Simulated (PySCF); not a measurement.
# CdO⁺ at other levels of theory

What do other methods print for CdO⁺?

Computed with PySCF 2.14.0. Level: method and basis as typed in the scripts.

3 further runs of the same task are left out: 2 for a known fault of the program, 1 that didn't finish.

## Step 1: Where the work starts

CdO⁺: 2 atoms, charge 1, spin multiplicity 2.

Bond lengths: Cd1–O2 1.953 Å.

## Step 2: Base script

Input file input.py:

```python
from pyscf import gto, scf, mcscf

mol = gto.M(
    atom='Cd 0 0 0; O 0 0 1.953',
    basis='def2-svpd',
    ecp={'Cd': 'def2-svpd'},
    charge=1,
    spin=1,
    verbose=4,
)
mf = scf.ROHF(mol)
mf.kernel()
mc = mcscf.CASCI(mf, 8, 7)
mc.kernel()
mc.analyze()
mf.dip_moment()
print('orbital energies (hartree):', mf.mo_energy[..., max(0, mol.nelec[1]-3):mol.nelec[0]+3].round(4))
```

Launch:

```
$ OMP_NUM_THREADS=1 python input.py
```

What it wrote:

```text
PySCF version 2.14.0

[INPUT] verbose = 4
[INPUT] num. atoms = 2
[INPUT] num. electrons = 27
[INPUT] charge = 1
[INPUT] spin (= nelec alpha-beta = 2S) = 1
[INPUT] symmetry False subgroup None
[INPUT] Mole.unit = angstrom
[INPUT] Symbol           X                Y                Z      unit          X                Y                Z       unit  Magmom
[INPUT]  1 Cd     0.000000000000   0.000000000000   0.000000000000 AA    0.000000000000   0.000000000000   0.000000000000 Bohr   0.0
[INPUT]  2 O      0.000000000000   0.000000000000   1.953000000000 AA    0.000000000000   0.000000000000   3.690635121276 Bohr   0.0

nuclear repulsion = 43.3529717087558
number of shells = 21
number of NR pGTOs = 93
number of NR cGTOs = 57
basis = def2-svpd
ecp = {'Cd': 'def2-svpd'}

******** <class 'pyscf.scf.rohf.ROHF'> ********
method = ROHF
initial guess = minao
damping factor = 0
level_shift factor = 0
DIIS = <class 'pyscf.scf.diis.CDIIS'>
diis_start_cycle = 1
diis_space = 8
diis_damp = 0
SCF conv_tol = 1e-09
SCF conv_tol_grad = None
SCF max_cycles = 50
direct_scf = True
direct_scf_tol = 1e-13
num. doubly occ = 13  num. singly occ = 1
Set gradient conv threshold to 3.16228e-05
init E= -226.674763244844
  HOMO = -0.817232912026028  LUMO = -0.72576940207189  gap/eV = 2.48885
cycle= 1 E= -240.886730968944  delta_E= -14.2  |g|= 1.36  |ddm|= 2.29
  HOMO = -0.645430464490755  LUMO = -0.242711963851786  gap/eV = 10.95853
cycle= 2 E= -241.039591622569  delta_E= -0.153  |g|= 0.97  |ddm|= 1.75
  HOMO = -0.379856020797174  LUMO = -0.277849034162585  gap/eV = 2.77575
cycle= 3 E= -241.252856684659  delta_E= -0.213  |g|= 0.154  |ddm|= 0.645
  HOMO = -0.454480252883975  LUMO = -0.281324060987878  gap/eV = 4.71182
cycle= 4 E= -241.262363219695  delta_E= -0.00951  |g|= 0.0812  |ddm|= 0.186
  HOMO = -0.419461522327062  LUMO = -0.278723922608883  gap/eV = 3.82967
cycle= 5 E= -241.264305217301  delta_E= -0.00194  |g|= 0.0269  |ddm|= 0.0507
  HOMO = -0.407022602344238  LUMO = -0.280144389685343  gap/eV = 3.45253
cycle= 6 E= -241.265010613883  delta_E= -0.000705  |g|= 0.00826  |ddm|= 0.0577
  HOMO = -0.404929792180596  LUMO = -0.281047446832005  gap/eV = 3.37101
cycle= 7 E= -241.265082784495  delta_E= -7.22e-05  |g|= 0.00501  |ddm|= 0.0295
  HOMO = -0.404483301027323  LUMO = -0.281371992290993  gap/eV = 3.35003
cycle= 8 E= -241.265123335854  delta_E= -4.06e-05  |g|= 0.000766  |ddm|= 0.0168
  HOMO = -0.404273359266689  LUMO = -0.281401210456995  gap/eV = 3.34352
cycle= 9 E= -241.265123863987  delta_E= -5.28e-07  |g|= 0.000189  |ddm|= 0.00219
  HOMO = -0.404265101305612  LUMO = -0.281419331361505  gap/eV = 3.34280
cycle= 10 E= -241.265123889056  delta_E= -2.51e-08  |g|= 5.28e-05  |ddm|= 0.000454
  HOMO = -0.404274483376927  LUMO = -0.281418400417071  gap/eV = 3.34308
cycle= 11 E= -241.265123891271  delta_E= -2.21e-09  |g|= 1.21e-05  |ddm|= 0.000192
  HOMO = -0.40427227537868  LUMO = -0.281418821177965  gap/eV = 3.34301
cycle= 12 E= -241.265123891377  delta_E= -1.06e-10  |g|= 3.16e-06  |ddm|= 4.3e-05
  HOMO = -0.404272818087257  LUMO = -0.281418684416458  gap/eV = 3.34303
Extra cycle  E= -241.265123891384  delta_E= -7.11e-12  |g|= 1.5e-06  |ddm|= 1.66e-05
converged SCF energy = -241.265123891384

******** <class 'pyscf.mcscf.casci.CASCI'> ********
CAS (4e+3e, 8o), ncore = 10, nvir = 39
natorb = False
canonicalization = True
sorting_mo_energy = False
******** <class 'pyscf.fci.direct_spin1.FCISolver'> ********
max. cycles = 200
conv_tol = 1e-08
davidson only = False
linear dependence = 1e-12
level shift = 0.001
max iter space = 12
nroots = 1
pspace_size = 400
spin = None
Density matrix diagonal elements [1.99959958e+00 1.99549974e+00 1.96724148e+00 9.99334099e-01
 2.93501267e-02 1.05156015e-03 4.40143762e-03 3.52197678e-03]
CASCI converged
CASCI E = -241.274203521572  E(CI) = -15.6059245806205  S^2 = 0.7500000
Natural occ [1.99964012e+00 1.99572704e+00 1.97204233e+00 9.99348638e-01
 2.78786745e-02 4.17413455e-03 1.03702170e-03 1.52040715e-04]
Natural orbital (expansion on meta-Lowdin AOs) in CAS space
               #1        #2        #3        #4        #5
0 Cd 4s          0.00239  -0.00000   0.01374  -0.00000  -0.01515
0 Cd 5s          0.10784  -0.00000   0.43045  -0.00000  -0.85569
0 Cd 6s         -0.01313   0.00000  -0.05829   0.00000  -0.10364
0 Cd 7s         -0.01879   0.00000  -0.05168   0.00000  -0.01941
0 Cd 8s         -0.00876  -0.00000   0.04645  -0.00000  -0.01985
0 Cd 4px         0.01920  -0.00000   0.01827  -0.00000   0.04339
0 Cd 4py        -0.00000  -0.00123  -0.00000  -0.02733   0.00000
0 Cd 4pz         0.00000  -0.03636   0.00000   0.00093  -0.00000
0 Cd 5px         0.02312  -0.00000   0.03730  -0.00000   0.05626
0 Cd 5py         0.00000   0.00016   0.00000   0.00203  -0.00000
0 Cd 5pz        -0.00000   0.00479  -0.00000  -0.00007   0.00000
0 Cd 6px        -0.03203   0.00000  -0.01906  -0.00000  -0.13288
0 Cd 6py        -0.00000  -0.00248  -0.00000  -0.03083   0.00000
0 Cd 6pz        -0.00000   0.07315  -0.00000  -0.00104   0.00000
0 Cd 7px         0.11918   0.00000   0.07761  -0.00000   0.02348
0 Cd 7py         0.00000   0.00075  -0.00000   0.01715   0.00000
0 Cd 7pz        -0.00000   0.02215   0.00000  -0.00058  -0.00000
0 Cd 4dxy       -0.00000   0.16261  -0.00000  -0.00372  -0.00000
0 Cd 4dyz        0.87010   0.00000   0.12816  -0.00000   0.15134
0 Cd 4dz^2      -0.00000  -0.00551  -0.00000  -0.10984  -0.00000
0 Cd 4dxz        0.04686  -0.00000   0.00141  -0.00000  -0.00213
0 Cd 4dx2-y2    -0.00361  -0.00000  -0.00005   0.00000   0.00007
0 Cd 5dxy        0.00000  -0.04418   0.00000   0.00102  -0.00000
0 Cd 5dyz        0.36709   0.00000   0.07022  -0.00000   0.06921
0 Cd 5dz^2       0.00000   0.00150   0.00000   0.03015  -0.00000
0 Cd 5dxz       -0.02477  -0.00000   0.00089   0.00000  -0.00113
0 Cd 5dx2-y2     0.00012  -0.00000   0.00010  -0.00000  -0.00014
0 Cd 4f-3        0.00000  -0.00000  -0.00000   0.00000   0.00000
0 Cd 4f-2        0.00002   0.00000   0.00001  -0.00000  -0.00001
0 Cd 4f-1       -0.00000   0.00772  -0.00000  -0.00022  -0.00000
0 Cd 4f+0       -0.01377   0.00000  -0.00915   0.00000  -0.00465
0 Cd 4f+1        0.00000   0.00026   0.00000   0.00651   0.00000
0 Cd 4f+2       -0.00030   0.00000  -0.00015   0.00000   0.00019
0 Cd 4f+3       -0.00000  -0.00000   0.00000  -0.00000  -0.00000
1 O 1s           0.00031   0.00000  -0.00029   0.00000  -0.00102
1 O 2s          -0.13779  -0.00000   0.15737  -0.00000  -0.11374
1 O 3s           0.06904   0.00000   0.01590   0.00000  -0.12530
1 O 4s          -0.04894  -0.00000   0.00953   0.00000   0.03122
1 O 2px          0.00000   0.03319   0.00000   0.99080   0.00000
1 O 2py         -0.00000   0.97973  -0.00000  -0.03356  -0.00000
1 O 2pz         -0.19953  -0.00000   0.86392  -0.00000   0.39585
1 O 3px          0.00000   0.00130   0.00000  -0.00592  -0.00000
1 O 3py         -0.00000   0.03834  -0.00000   0.00020   0.00000
1 O 3pz          0.00225  -0.00000   0.03871  -0.00000   0.12162
1 O 4px         -0.00000  -0.00045   0.00000  -0.02124  -0.00000
1 O 4py          0.00000  -0.01329  -0.00000   0.00072   0.00000
1 O 4pz          0.09761  -0.00000  -0.02759   0.00000  -0.02939
1 O 3dxy        -0.00003  -0.00000  -0.00000  -0.00000  -0.00007
1 O 3dyz         0.00000  -0.03206   0.00000   0.00111  -0.00000
1 O 3dz^2        0.02622   0.00000  -0.04229   0.00000  -0.03291
1 O 3dxz        -0.00000  -0.00109  -0.00000  -0.03279   0.00000
1 O 3dx2-y2      0.00249  -0.00000   0.00003   0.00000   0.00103
1 O 4dxy        -0.00003   0.00000   0.00005  -0.00000  -0.00017
1 O 4dyz         0.00000  -0.02602   0.00000   0.00082  -0.00000
1 O 4dz^2       -0.02399   0.00000  -0.03504   0.00000  -0.04505
1 O 4dxz        -0.00000  -0.00088  -0.00000  -0.02427   0.00000
1 O 4dx2-y2      0.00462  -0.00000  -0.00074   0.00000   0.00242
               #6        #7        #8
0 Cd 4s          0.00000  -0.00000   0.00133
0 Cd 5s          0.00000  -0.00000   0.05565
0 Cd 6s         -0.00000  -0.00000  -0.02868
0 Cd 7s         -0.00000   0.00000  -0.05751
0 Cd 8s         -0.00000  -0.00000   0.01378
0 Cd 4px         0.00000   0.00000  -0.02660
0 Cd 4py        -0.00432  -0.12878  -0.00000
0 Cd 4pz        -0.12755   0.00436   0.00000
0 Cd 5px        -0.00000  -0.00000   0.06430
0 Cd 5py         0.00463   0.13597   0.00000
0 Cd 5pz         0.13674  -0.00461  -0.00000
0 Cd 6px        -0.00000   0.00000  -0.22546
0 Cd 6py        -0.03088  -0.91400  -0.00000
0 Cd 6pz         0.91166  -0.03096  -0.00000
0 Cd 7px         0.00000   0.00000  -0.90748
0 Cd 7py        -0.00641  -0.18891  -0.00000
0 Cd 7pz        -0.18937   0.00640   0.00000
0 Cd 4dxy       -0.08479   0.00255   0.00000
0 Cd 4dyz       -0.00000  -0.00000   0.16252
0 Cd 4dz^2       0.00287   0.07536   0.00000
0 Cd 4dxz       -0.00000  -0.00000  -0.00132
0 Cd 4dx2-y2     0.00000   0.00000   0.00001
0 Cd 5dxy       -0.09208   0.00320   0.00000
0 Cd 5dyz        0.00000   0.00000  -0.10007
0 Cd 5dz^2       0.00312   0.09454   0.00000
0 Cd 5dxz       -0.00000  -0.00000  -0.00124
0 Cd 5dx2-y2     0.00000  -0.00000  -0.00013
0 Cd 4f-3        0.00003  -0.00000  -0.00000
0 Cd 4f-2        0.00000   0.00000  -0.00001
0 Cd 4f-1       -0.00630   0.00021   0.00000
0 Cd 4f+0       -0.00000   0.00000  -0.00306
0 Cd 4f+1       -0.00021  -0.00613  -0.00000
0 Cd 4f+2       -0.00000   0.00000   0.00015
0 Cd 4f+3        0.00000   0.00003   0.00000
1 O 1s           0.00000  -0.00000  -0.00044
1 O 2s           0.00000  -0.00000   0.00351
1 O 3s           0.00000  -0.00000   0.03472
1 O 4s           0.00000  -0.00000   0.26663
1 O 2px         -0.00234  -0.02596  -0.00000
1 O 2py         -0.06903   0.00088   0.00000
1 O 2pz         -0.00000  -0.00000   0.01657
1 O 3px          0.00433   0.12705   0.00000
1 O 3py          0.12772  -0.00430  -0.00000
1 O 3pz          0.00000   0.00000   0.01635
1 O 4px          0.00542   0.16210   0.00000
1 O 4py          0.16004  -0.00549  -0.00000
1 O 4pz          0.00000  -0.00000   0.01568
1 O 3dxy         0.00000   0.00000  -0.00014
1 O 3dyz        -0.07575   0.00259   0.00000
1 O 3dz^2        0.00000   0.00000  -0.02288
1 O 3dxz        -0.00257  -0.07651  -0.00000
1 O 3dx2-y2     -0.00000  -0.00000   0.00209
1 O 4dxy         0.00000   0.00000  -0.00030
1 O 4dyz        -0.16959   0.00578   0.00000
1 O 4dz^2        0.00000   0.00000  -0.05745
1 O 4dxz        -0.00574  -0.17058  -0.00000
1 O 4dx2-y2     -0.00000  -0.00000   0.00438
<mo_coeff-mcscf|mo_coeff-hf>  1      1        0.99999999
<mo_coeff-mcscf|mo_coeff-hf>  2      2        0.99999584
<mo_coeff-mcscf|mo_coeff-hf>  3      3        0.99999880
<mo_coeff-mcscf|mo_coeff-hf>  4      5        0.99999540
<mo_coeff-mcscf|mo_coeff-hf>  5      4        0.99999878
<mo_coeff-mcscf|mo_coeff-hf>  6      6        0.99999867
<mo_coeff-mcscf|mo_coeff-hf>  7      7        0.99999878
<mo_coeff-mcscf|mo_coeff-hf>  8      10       0.99999880
<mo_coeff-mcscf|mo_coeff-hf>  9      8        0.99999912
<mo_coeff-mcscf|mo_coeff-hf>  10     9        1.00000000
<mo_coeff-mcscf|mo_coeff-hf>  11     11       1.00000000
<mo_coeff-mcscf|mo_coeff-hf>  12     12       1.00000000
<mo_coeff-mcscf|mo_coeff-hf>  13     13       1.00000000
<mo_coeff-mcscf|mo_coeff-hf>  14     14       1.00000000
<mo_coeff-mcscf|mo_coeff-hf>  15     15       1.00000000
<mo_coeff-mcscf|mo_coeff-hf>  16     16       1.00000000
<mo_coeff-mcscf|mo_coeff-hf>  17     17       1.00000000
<mo_coeff-mcscf|mo_coeff-hf>  18     18       1.00000000
<mo_coeff-mcscf|mo_coeff-hf>  19     19       0.99925534
<mo_coeff-mcscf|mo_coeff-hf>  20     20       0.99706337
<mo_coeff-mcscf|mo_coeff-hf>  21     21       0.99817536
<mo_coeff-mcscf|mo_coeff-hf>  22     23       0.99901345
<mo_coeff-mcscf|mo_coeff-hf>  23     22       0.99709260
<mo_coeff-mcscf|mo_coeff-hf>  24     24       0.99820110
<mo_coeff-mcscf|mo_coeff-hf>  25     25       0.99838193
<mo_coeff-mcscf|mo_coeff-hf>  26     26       0.99863259
<mo_coeff-mcscf|mo_coeff-hf>  27     27       0.99820803
<mo_coeff-mcscf|mo_coeff-hf>  28     28       0.99820601
<mo_coeff-mcscf|mo_coeff-hf>  29     29       0.99931492
<mo_coeff-mcscf|mo_coeff-hf>  30     30       0.99931705
<mo_coeff-mcscf|mo_coeff-hf>  31     31       0.99820199
<mo_coeff-mcscf|mo_coeff-hf>  32     32       0.99820791
<mo_coeff-mcscf|mo_coeff-hf>  33     33       0.99552693
<mo_coeff-mcscf|mo_coeff-hf>  34     34       0.99937808
<mo_coeff-mcscf|mo_coeff-hf>  35     35       0.99938333
<mo_coeff-mcscf|mo_coeff-hf>  36     36       0.99521524
<mo_coeff-mcscf|mo_coeff-hf>  37     37       0.99910350
<mo_coeff-mcscf|mo_coeff-hf>  38     38       0.99910900
<mo_coeff-mcscf|mo_coeff-hf>  39     39       0.99898312
<mo_coeff-mcscf|mo_coeff-hf>  40     40       0.99992107
<mo_coeff-mcscf|mo_coeff-hf>  41     41       0.99991009
<mo_coeff-mcscf|mo_coeff-hf>  42     42       0.99994011
<mo_coeff-mcscf|mo_coeff-hf>  43     43       0.99988634
<mo_coeff-mcscf|mo_coeff-hf>  44     44       0.99999572
<mo_coeff-mcscf|mo_coeff-hf>  45     45       0.99999919
<mo_coeff-mcscf|mo_coeff-hf>  46     46       0.99999933
<mo_coeff-mcscf|mo_coeff-hf>  47     47       0.99953435
<mo_coeff-mcscf|mo_coeff-hf>  48     48       0.99955112
<mo_coeff-mcscf|mo_coeff-hf>  49     49       0.99977185
<mo_coeff-mcscf|mo_coeff-hf>  50     50       0.99983651
<mo_coeff-mcscf|mo_coeff-hf>  51     51       0.99788996
<mo_coeff-mcscf|mo_coeff-hf>  52     53       0.99954906
<mo_coeff-mcscf|mo_coeff-hf>  53     52       0.99940911
<mo_coeff-mcscf|mo_coeff-hf>  54     54       0.99977191
<mo_coeff-mcscf|mo_coeff-hf>  55     55       0.99983641
<mo_coeff-mcscf|mo_coeff-hf>  56     56       0.99801594
<mo_coeff-mcscf|mo_coeff-hf>  57     57       1.00000000
** Largest CI components **
  [alpha occ-orbitals] [beta occ-orbitals]            CI coefficient
  [0 1 2 3]            [0 1 2]                         0.986956468798
 ** Mulliken pop on meta-lowdin orthogonal AOs  **
 ** Mulliken pop  **
pop of  0 Cd 4s           1.81794
pop of  0 Cd 5s           0.46512
pop of  0 Cd 6s           0.01024
pop of  0 Cd 7s           0.06296
pop of  0 Cd 8s           0.11258
pop of  0 Cd 4px          1.98007
pop of  0 Cd 4py          1.72237
pop of  0 Cd 4pz          1.72472
pop of  0 Cd 5px          0.00712
pop of  0 Cd 5py          0.13517
pop of  0 Cd 5pz          0.13515
pop of  0 Cd 6px          0.00948
pop of  0 Cd 6py          0.04108
pop of  0 Cd 6pz          0.05351
pop of  0 Cd 7px          0.04469
pop of  0 Cd 7py          0.10666
pop of  0 Cd 7pz          0.10733
pop of  0 Cd 4dxy         1.58439
pop of  0 Cd 4dyz         1.57703
pop of  0 Cd 4dz^2        1.56644
pop of  0 Cd 4dxz         1.55192
pop of  0 Cd 4dx2-y2      1.99748
pop of  0 Cd 5dxy         0.34136
pop of  0 Cd 5dyz         0.29083
pop of  0 Cd 5dz^2        0.34316
pop of  0 Cd 5dxz         0.43476
pop of  0 Cd 5dx2-y2      0.00238
pop of  0 Cd 4f-3         0.00000
pop of  0 Cd 4f-2         0.00006
pop of  0 Cd 4f-1         0.00033
pop of  0 Cd 4f+0         0.00057
pop of  0 Cd 4f+1         0.00026
pop of  0 Cd 4f+2         0.00007
pop of  0 Cd 4f+3         0.00000
pop of  1 O 1s            1.99999
pop of  1 O 2s            1.96439
pop of  1 O 3s            0.01685
pop of  1 O 4s            0.01010
pop of  1 O 2px           1.00669
pop of  1 O 2py           1.96790
pop of  1 O 2pz           1.58143
pop of  1 O 3px           0.02163
pop of  1 O 3py           0.02407
pop of  1 O 3pz           0.01073
pop of  1 O 4px           0.00290
pop of  1 O 4py           0.00299
pop of  1 O 4pz           0.02447
pop of  1 O 3dxy          0.00001
pop of  1 O 3dyz          0.01888
pop of  1 O 3dz^2         0.00636
pop of  1 O 3dxz          0.01765
pop of  1 O 3dx2-y2       0.00246
pop of  1 O 4dxy          0.00007
pop of  1 O 4dyz          0.03812
pop of  1 O 4dz^2         0.00674
pop of  1 O 4dxz          0.03752
pop of  1 O 4dx2-y2       0.01081
 ** Mulliken atomic charges  **
charge of    0Cd =      1.77276
charge of    1O =     -0.77276
Mulliken spin population analysis on meta-Lowdin AOs:
 ** Mulliken pop on meta-lowdin orthogonal AOs  **
 ** Mulliken pop  **
pop of  0 Cd 4s          -0.00003
pop of  0 Cd 5s          -0.04970
pop of  0 Cd 6s           0.00090
pop of  0 Cd 7s           0.00012
pop of  0 Cd 8s          -0.00013
pop of  0 Cd 4px          0.00013
pop of  0 Cd 4py          0.00076
pop of  0 Cd 4pz         -0.00016
pop of  0 Cd 5px          0.00030
pop of  0 Cd 5py          0.00002
pop of  0 Cd 5pz         -0.00003
pop of  0 Cd 6px          0.00040
pop of  0 Cd 6py          0.00167
pop of  0 Cd 6pz         -0.00241
pop of  0 Cd 7px          0.00113
pop of  0 Cd 7py          0.00032
pop of  0 Cd 7pz          0.00014
pop of  0 Cd 4dxy         0.00051
pop of  0 Cd 4dyz         0.00383
pop of  0 Cd 4dz^2        0.01193
pop of  0 Cd 4dxz        -0.00000
pop of  0 Cd 4dx2-y2     -0.00000
pop of  0 Cd 5dxy        -0.00014
pop of  0 Cd 5dyz         0.00095
pop of  0 Cd 5dz^2        0.00091
pop of  0 Cd 5dxz         0.00000
pop of  0 Cd 5dx2-y2     -0.00000
pop of  0 Cd 4f-3         0.00000
pop of  0 Cd 4f-2        -0.00000
pop of  0 Cd 4f-1         0.00000
pop of  0 Cd 4f+0         0.00001
pop of  0 Cd 4f+1         0.00004
pop of  0 Cd 4f+2        -0.00000
pop of  0 Cd 4f+3         0.00000
pop of  1 O 1s            0.00000
pop of  1 O 2s           -0.00227
pop of  1 O 3s           -0.00029
pop of  1 O 4s           -0.00002
pop of  1 O 2px           0.97151
pop of  1 O 2py           0.00419
pop of  1 O 2pz           0.05228
pop of  1 O 3px           0.00005
pop of  1 O 3py          -0.00017
pop of  1 O 3pz           0.00072
pop of  1 O 4px           0.00046
pop of  1 O 4py           0.00007
pop of  1 O 4pz           0.00011
pop of  1 O 3dxy          0.00000
pop of  1 O 3dyz         -0.00008
pop of  1 O 3dz^2         0.00019
pop of  1 O 3dxz          0.00107
pop of  1 O 3dx2-y2       0.00000
pop of  1 O 4dxy         -0.00000
pop of  1 O 4dyz         -0.00016
pop of  1 O 4dz^2         0.00022
pop of  1 O 4dxz          0.00061
pop of  1 O 4dx2-y2      -0.00000
 ** Mulliken atomic charges  **
charge of    0Cd =     20.02852
charge of    1O =      6.97148
spop of 0 Cd 4s        -0.00003
spop of 0 Cd 5s        -0.04970
spop of 0 Cd 6s         0.00090
spop of 0 Cd 7s         0.00012
spop of 0 Cd 8s        -0.00013
spop of 0 Cd 4px        0.00013
spop of 0 Cd 4py        0.00076
spop of 0 Cd 4pz       -0.00016
spop of 0 Cd 5px        0.00030
spop of 0 Cd 5py        0.00002
spop of 0 Cd 5pz       -0.00003
spop of 0 Cd 6px        0.00040
spop of 0 Cd 6py        0.00167
spop of 0 Cd 6pz       -0.00241
spop of 0 Cd 7px        0.00113
spop of 0 Cd 7py        0.00032
spop of 0 Cd 7pz        0.00014
spop of 0 Cd 4dxy       0.00051
spop of 0 Cd 4dyz       0.00383
spop of 0 Cd 4dz^2      0.01193
spop of 0 Cd 4dxz      -0.00000
spop of 0 Cd 4dx2-y2   -0.00000
spop of 0 Cd 5dxy      -0.00014
spop of 0 Cd 5dyz       0.00095
spop of 0 Cd 5dz^2      0.00091
spop of 0 Cd 5dxz       0.00000
spop of 0 Cd 5dx2-y2   -0.00000
spop of 0 Cd 4f-3       0.00000
spop of 0 Cd 4f-2      -0.00000
spop of 0 Cd 4f-1       0.00000
spop of 0 Cd 4f+0       0.00001
spop of 0 Cd 4f+1       0.00004
spop of 0 Cd 4f+2      -0.00000
spop of 0 Cd 4f+3       0.00000
spop of 1 O 1s          0.00000
spop of 1 O 2s         -0.00227
spop of 1 O 3s         -0.00029
spop of 1 O 4s         -0.00002
spop of 1 O 2px         0.97151
spop of 1 O 2py         0.00419
spop of 1 O 2pz         0.05228
spop of 1 O 3px         0.00005
spop of 1 O 3py        -0.00017
spop of 1 O 3pz         0.00072
spop of 1 O 4px         0.00046
spop of 1 O 4py         0.00007
spop of 1 O 4pz         0.00011
spop of 1 O 3dxy        0.00000
spop of 1 O 3dyz       -0.00008
spop of 1 O 3dz^2       0.00019
spop of 1 O 3dxz        0.00107
spop of 1 O 3dx2-y2     0.00000
spop of 1 O 4dxy       -0.00000
spop of 1 O 4dyz       -0.00016
spop of 1 O 4dz^2       0.00022
spop of 1 O 4dxz        0.00061
spop of 1 O 4dx2-y2    -0.00000
Mulliken atomic spins:
spin of  0Cd =     -0.02852
spin of  1O =      1.02852

WARN: System has nonzero charge 1; the dipole moment is origin-dependent.
Location of origin: [0. 0. 0.]

Dipole moment(X, Y, Z, Debye):  0.00000, -0.00000, -5.01250
orbital energies (hartree): [-1.0649 -0.6837 -0.6796 -0.4043 -0.2814 -0.1455 -0.144 ]
```

Run time: 1.6 s. Hardware: 1 thread of Arm Neoverse V1, shared host; peak memory 0.13 GiB.

In short: E(SCF) = -241.265124 Eh, 12 cycles, E(CAS) − E(SCF) = -0.00908 Eh.

The bond length is a typed value, not an optimised one. The dipole of an ion depends on the origin.

Natural occupations of the active orbitals: 2.00, 2.00, 1.97, 1.00, 0.03, 0.00, 0.00, 0.00. All lie within 0.1 of a whole number.

(Part 1 of 3 ends here.)
